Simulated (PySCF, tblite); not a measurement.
# B26N26H18: electronic excitations, NMR shifts, part 2 of 2

tblite 0.8.0 and PySCF 2.14.0. Atoms count from 0. Earlier steps stand in the parts before.

## Step 4: NMR shifts: GIAO KT3/pcSseg-1

What the job is given:

```
{"job": {"kind": "nmr", "xc": "KT3", "basis": "pcSseg-1", "pop": false}, "charge": 0, "multiplicity": 1}
B      3.420184     0.485773     2.918442
N      2.896459     1.690055     2.348627
B      3.267334     0.896264    -1.361425
N      2.706062     2.089589    -1.916931
B      2.770360     1.782059     0.913398
N      1.884230     2.736572     0.317020
B      2.098882     2.558495     3.171257
N      0.946183     3.171955     2.591524
B      1.753717     2.799037    -1.112379
N      0.559044     3.355346    -1.667611
B      0.794181     3.151083     1.156063
N     -0.496603     3.303341     0.550045
B     -0.217234     3.454958     3.392419
N     -1.483788     3.322139     2.783360
B     -0.633025     3.279540    -0.878705
N     -1.899514     2.895138    -1.460030
B     -1.613562     2.986465     1.398976
N     -2.644007     2.142684     0.833817
B     -2.222041     2.920877    -2.853914
N     -2.989329     1.866160    -3.401623
B     -2.640429     1.992619    -0.602318
N     -3.214357     0.822330    -1.197137
B     -3.207765     1.099846     1.642706
N     -3.345132    -0.206041     1.071560
B     -3.233187     0.683189    -2.623045
N     -3.287305    -0.624792    -3.192335
B     -3.241981    -0.343843    -0.359879
N     -2.938903    -1.610086    -0.957312
B     -3.109834    -1.360406     1.894672
N     -2.369731    -2.447631     1.328519
B     -2.830378    -1.720593    -2.385783
N     -2.058081    -2.790874    -2.936843
B     -2.207001    -2.506882    -0.105399
N     -1.149873    -3.274930    -0.693039
B     -1.432692    -3.159121     2.156285
N     -0.160024    -3.492037     1.592061
B     -0.996333    -3.306584    -2.121295
N      0.293041    -3.598601    -2.668899
B     -0.003923    -3.444504     0.157731
N      1.293544    -3.305858    -0.433227
B      1.012652    -3.389193     2.418990
N      2.181272    -2.794344     1.847416
B      1.422401    -3.233661    -1.862434
N      2.556265    -2.558807    -2.417074
B      2.254900    -2.652999     0.412435
N      3.112157    -1.671057    -0.182613
B      2.988397    -1.930646     2.667728
N      3.425073    -0.693765     2.096060
B      3.146951    -1.527680    -1.611840
N      3.527431    -0.263638    -2.166468
B      3.375521    -0.537640     0.661795
N      3.336143     0.765960     0.068052
H      3.702887     0.428606     4.053190
H      2.640872     2.170639    -2.920538
H      2.310369     2.650860     4.319751
H      0.453403     3.386079    -2.669949
H     -0.125976     3.707480     4.532586
H     -2.308860     3.310840     3.361396
H     -1.830344     3.782465    -3.552064
H     -3.180961     1.856426    -4.391859
H     -3.433933     1.265205     2.781326
H     -3.272789    -0.719324    -4.196949
H     -3.398204    -1.354089     3.029904
H     -1.970627    -2.853967    -3.940305
H     -1.652655    -3.339377     3.292193
H      0.397039    -3.610562    -3.672498
H      0.964329    -3.648979     3.559534
H      2.629588    -2.486009    -3.421001
H      3.159855    -2.166464     3.801391
H      3.534260    -0.161430    -3.170602
```

With the program's defaults for keys left out, this is: GIAO KT3/pcSseg-1 NMR shielding, non-relativistic, gas phase.

Log:

```text
start: PBE on a coarse grid of 61305 points
cycle   1  E = -2079.2430205958  dE =  9.835e+00  |g| = 1.872e+00  |ddm| = 9.019e+00
cycle   2  E = -2077.8232969774  dE =  1.420e+00  |g| = 3.137e+00  |ddm| = 4.403e+00
cycle   3  E = -2079.9906236667  dE = -2.167e+00  |g| = 2.894e-01  |ddm| = 3.054e+00
cycle   4  E = -2080.0103787534  dE = -1.976e-02  |g| = 1.360e-01  |ddm| = 4.765e-01
cycle   5  E = -2080.0145470178  dE = -4.168e-03  |g| = 4.336e-02  |ddm| = 1.525e-01
cycle   6  E = -2080.0149608218  dE = -4.138e-04  |g| = 1.558e-02  |ddm| = 5.272e-02
cycle   7  E = -2080.0150130781  dE = -5.226e-05  |g| = 3.287e-03  |ddm| = 1.305e-02
final grid: 572323 points
cycle   8  E = -2116.2652888750  dE = -1.030e-01  |g| = 2.134e-01  |ddm| = 7.865e-01
cycle   9  E = -2116.2493990823  dE =  1.589e-02  |g| = 3.446e-01  |ddm| = 4.256e-01
cycle  10  E = -2116.2751317622  dE = -2.573e-02  |g| = 1.770e-02  |ddm| = 2.612e-01
cycle  11  E = -2116.2752069892  dE = -7.523e-05  |g| = 7.511e-03  |ddm| = 2.767e-02
cycle  12  E = -2116.2752170655  dE = -1.008e-05  |g| = 2.495e-03  |ddm| = 8.174e-03
cycle  13  E = -2116.2752215484  dE = -4.483e-06  |g| = 7.638e-04  |ddm| = 2.797e-03
cycle  14  E = -2116.2752200258  dE =  1.523e-06  |g| = 1.921e-04  |ddm| = 8.742e-04
cycle  15  E = -2116.2752211718  dE = -1.146e-06  |g| = 7.392e-05  |ddm| = 2.464e-04
converged SCF energy = -2116.2752211718

GIAO shielding tensors (ppm)
atom      isotropic    diamagn.    paramagn.     s11        s22        s33       span
  0 B       68.990     205.417    -136.427     51.136     53.566    102.268     51.132
  1 N       97.682     358.742    -261.059     20.038     22.231    250.778    230.740
  2 B       77.327     224.360    -147.033     60.380     70.582    101.019     40.640
  3 N      160.215     348.325    -188.109     90.627    181.092    208.927    118.300
  4 B       77.708     223.891    -146.183     63.412     69.221    100.491     37.080
  5 N      134.622     365.871    -231.249     60.872     87.937    255.058    194.186
  6 B       69.671     204.541    -134.870     51.930     54.936    102.149     50.219
  7 N      104.384     354.105    -249.720     22.783     35.481    254.889    232.106
  8 B       77.747     224.826    -147.079     61.120     70.901    101.219     40.100
  9 N      153.626     350.616    -196.989     78.388    165.883    216.609    138.221
 10 B       77.758     221.977    -144.219     65.095     67.386    100.792     35.697
 11 N      125.248     366.060    -240.812     58.812     74.260    242.672    183.860
 12 B       72.082     204.223    -132.141     49.078     61.537    105.632     56.553
 13 N      138.176     339.139    -200.962     42.737    153.630    218.162    175.425
 14 B       77.526     224.047    -146.521     62.296     69.597    100.686     38.390
 15 N      125.102     359.545    -234.443     50.980     78.509    245.816    194.836
 16 B       76.178     217.775    -141.597     60.227     68.938     99.369     39.142
 17 N      116.061     364.862    -248.801     33.373     69.073    245.737    212.365
 18 B       74.908     211.748    -136.841     49.710     63.313    111.700     61.990
 19 N      138.599     336.193    -197.594     37.876    167.936    209.984    172.108
 20 B       77.546     224.124    -146.577     63.554     67.393    101.692     38.138
 21 N      128.271     364.756    -236.485     55.497     78.071    251.246    195.749
 22 B       70.095     212.583    -142.488     52.086     53.284    104.916     52.830
 23 N       97.219     361.066    -263.848     17.024     23.609    251.024    234.000
 24 B       79.028     220.675    -141.647     61.888     71.936    103.261     41.373
 25 N      160.855     341.651    -180.796     92.910    180.713    208.941    116.031
 26 B       78.001     224.945    -146.943     63.239     69.267    101.498     38.258
 27 N      133.128     365.688    -232.560     59.479     85.991    253.916    194.437
 28 B       69.476     210.588    -141.112     51.553     53.742    103.132     51.579
 29 N       97.488     361.039    -263.550     17.755     24.380    250.330    232.575
 30 B       77.149     222.087    -144.938     60.217     70.397    100.832     40.615
 31 N      159.367     343.639    -184.272     89.284    180.513    208.304    119.020
 32 B       77.512     224.967    -147.456     63.164     68.886    100.485     37.320
 33 N      133.008     366.061    -233.053     59.850     86.431    252.742    192.892
 34 B       69.349     208.896    -139.547     51.302     53.695    103.049     51.747
 35 N       97.473     360.616    -263.143     18.126     24.230    250.064    231.938
 36 B       77.112     222.790    -145.677     60.252     70.375    100.710     40.458
 37 N      159.885     344.581    -184.696     89.915    180.448    209.293    119.379
 38 B       77.482     225.081    -147.599     63.294     68.713    100.438     37.144
 39 N      132.738     366.218    -233.480     59.240     86.419    252.556    193.316
 40 B       69.840     207.706    -137.866     51.825     54.235    103.458     51.633
 41 N       97.006     360.135    -263.129     16.471     25.508    249.040    232.569
 42 B       77.123     223.536    -146.413     60.193     70.352    100.824     40.632
 43 N      159.212     346.003    -186.791     89.080    179.927    208.629    119.549
 44 B       77.475     225.004    -147.529     63.147     68.658    100.621     37.474
 45 N      132.577     366.301    -233.724     59.378     86.096    252.258    192.880
 46 B       69.361     206.336    -136.975     51.270     53.870    102.943     51.673
 47 N       95.976     359.455    -263.479     16.052     23.865    248.010    231.958
 48 B       77.156     224.050    -146.894     60.287     70.226    100.955     40.668
 49 N      159.770     347.045    -187.275     90.262    180.400    208.648    118.387
 50 B       77.567     224.725    -147.157     63.182     68.879    100.641     37.460
 51 N      132.827     365.994    -233.167     59.903     85.997    252.581    192.678
 52 H       26.553      33.910      -7.357     24.167     27.018     28.475      4.308
 53 H       28.554      48.289     -19.735     24.268     28.644     32.749      8.481
 54 H       26.698      33.669      -6.972     24.072     27.367     28.654      4.582
 55 H       28.175      50.244     -22.069     23.107     29.326     32.091      8.984
 56 H       26.971      31.857      -4.887     24.337     27.153     29.422      5.085
 57 H       26.428      35.533      -9.104     21.992     26.222     31.071      9.080
 58 H       26.850      36.848      -9.998     24.103     27.393     29.054      4.951
 59 H       26.912      35.425      -8.513     22.693     26.205     31.839      9.146
 60 H       26.683      41.788     -15.105     23.875     27.385     28.788      4.912
 61 H       28.278      41.444     -13.166     23.218     28.333     33.284     10.065
 62 H       26.673      38.588     -11.915     24.573     27.147     28.298      3.725
 63 H       28.424      43.063     -14.639     23.604     28.605     33.062      9.458
 64 H       26.635      37.071     -10.436     24.533     26.985     28.385      3.852
 65 H       28.510      43.807     -15.297     23.913     28.477     33.141      9.228
 66 H       26.644      35.876      -9.232     24.415     27.061     28.456      4.041
 67 H       28.522      45.334     -16.812     24.125     28.493     32.946      8.821
 68 H       26.579      34.535      -7.956     24.292     26.974     28.471      4.179
 69 H       28.565      46.659     -18.094     24.280     28.492     32.922      8.642
```

It took 93 s on 8 threads of Arm Neoverse N1, shared host; peak memory 4.7 GiB.

Shifts follow as δ = σ(reference) − σ, with reference shieldings (ppm) from runs at the same level and on the same kind of geometry: 1H TMS 31.76, 15N NH3 264.4, 11B BF3·OEt2 100.0. The references are single molecules in the gas phase, so shifts against H2O, NH3, PH3, H3PO4 or CFCl3 are not on the usual liquid scales and can be off by tens of ppm.

| atoms | environment | σ (ppm) | δ (ppm) |
| --- | --- | --- | --- |
| H57 | hydrogen on a nitrogen bonded to 2 B | 26.43 | 5.33 |
| H52 | hydrogen on a boron bonded to 2 N | 26.55 | 5.21 |
| H68 | hydrogen on a boron bonded to 2 N | 26.58 | 5.18 |
| H64 | hydrogen on a boron bonded to 2 N | 26.63 | 5.13 |
| H66 | hydrogen on a boron bonded to 2 N | 26.64 | 5.12 |
| H62 | hydrogen on a boron bonded to 2 N | 26.67 | 5.09 |
| H60 | hydrogen on a boron bonded to 2 N | 26.68 | 5.08 |
| H54 | hydrogen on a boron bonded to 2 N | 26.70 | 5.06 |
| H58 | hydrogen on a boron bonded to 2 N | 26.85 | 4.91 |
| H59 | hydrogen on a nitrogen bonded to 2 B | 26.91 | 4.85 |
| H56 | hydrogen on a boron bonded to 2 N | 26.97 | 4.79 |
| H55 | hydrogen on a nitrogen bonded to 2 B | 28.17 | 3.59 |
| H61 | hydrogen on a nitrogen bonded to 2 B | 28.28 | 3.48 |
| H63 | hydrogen on a nitrogen bonded to 2 B | 28.42 | 3.34 |
| H65 | hydrogen on a nitrogen bonded to 2 B | 28.51 | 3.25 |
| H67 | hydrogen on a nitrogen bonded to 2 B | 28.52 | 3.24 |
| H53 | hydrogen on a nitrogen bonded to 2 B | 28.55 | 3.21 |
| H69 | hydrogen on a nitrogen bonded to 2 B | 28.57 | 3.20 |
| B0 | boron bonded to 2 N, H | 69.0 | 31.0 |
| B34 | boron bonded to 2 N, H | 69.3 | 30.6 |
| B46 | boron bonded to 2 N, H | 69.4 | 30.6 |
| B28 | boron bonded to 2 N, H | 69.5 | 30.5 |
| B6 | boron bonded to 2 N, H | 69.7 | 30.3 |
| B40 | boron bonded to 2 N, H | 69.8 | 30.1 |
| B22 | boron bonded to 2 N, H | 70.1 | 29.9 |
| B12 | boron bonded to 2 N, H | 72.1 | 27.9 |
| B18 | boron bonded to 2 N, H | 74.9 | 25.1 |
| B16 | boron bonded to 3 N | 76.2 | 23.8 |
| B36 | boron bonded to 3 N | 77.1 | 22.9 |
| B42 | boron bonded to 3 N | 77.1 | 22.9 |
| B30 | boron bonded to 3 N | 77.1 | 22.8 |
| B48 | boron bonded to 3 N | 77.2 | 22.8 |
| B2 | boron bonded to 3 N | 77.3 | 22.6 |
| B44 | boron bonded to 3 N | 77.5 | 22.5 |
| B38 | boron bonded to 3 N | 77.5 | 22.5 |
| B32 | boron bonded to 3 N | 77.5 | 22.5 |
| B14 | boron bonded to 3 N | 77.5 | 22.4 |
| B20 | boron bonded to 3 N | 77.5 | 22.4 |
| B50 | boron bonded to 3 N | 77.6 | 22.4 |
| B4 | boron bonded to 3 N | 77.7 | 22.3 |

Ring of atoms B0, N1, B4, N47, B50, N51: NICS(0) -0.8, NICS(1) -2.2, NICS(1)zz 0.3 ppm (means of both faces; NICS(1) differs between them: -3.6 and -0.8).

Ring of atoms N1, B4, N5, B6, N7, B10: NICS(0) -0.9, NICS(1) -2.2, NICS(1)zz 0.1 ppm (means of both faces; NICS(1) differs between them: -3.5 and -0.8).

Ring of atoms B2, N3, B4, N5, B8, N51: NICS(0) -1.8, NICS(1) -1.9, NICS(1)zz 0.6 ppm (means of both faces; NICS(1) differs between them: -3.1 and -0.6).

## Step 5: Outcome

The summary covers parts 1 to 2.

| quantity | value |
| --- | --- |
| lowest singlet (PBE0/6-31G*) | 5.81 eV (213 nm), f = 0.033 |
| lowest triplet | 5.52 eV |
| 1H shifts against TMS (KT3/pcSseg-1) | 5.33, 5.21, 5.18, 5.13, 5.12, 5.09, 5.08, 5.06, 4.91, 4.85, 4.79, 3.59, 3.48, 3.34 ppm and more |
| 11B shifts against BF3·OEt2 (KT3/pcSseg-1) | 31.0, 30.6, 30.6, 30.5, 30.3, 30.1, 29.9, 27.9, 25.1, 23.8, 22.9, 22.9, 22.8, 22.8 ppm and more |
| 15N shifts against NH3 (KT3/pcSseg-1) | 168.4, 167.4, 167.2, 166.9, 166.9, 166.7, 160.0, 148.3, 139.3, 139.1, 136.1, 131.8, 131.7, 131.6 ppm and more |

What this shows: The first singlet state (HOMO→LUMO+1 0.61, HOMO→LUMO 0.17) lies at 5.81 eV and is weak. The lowest triplet lies 0.29 eV below the lowest singlet.
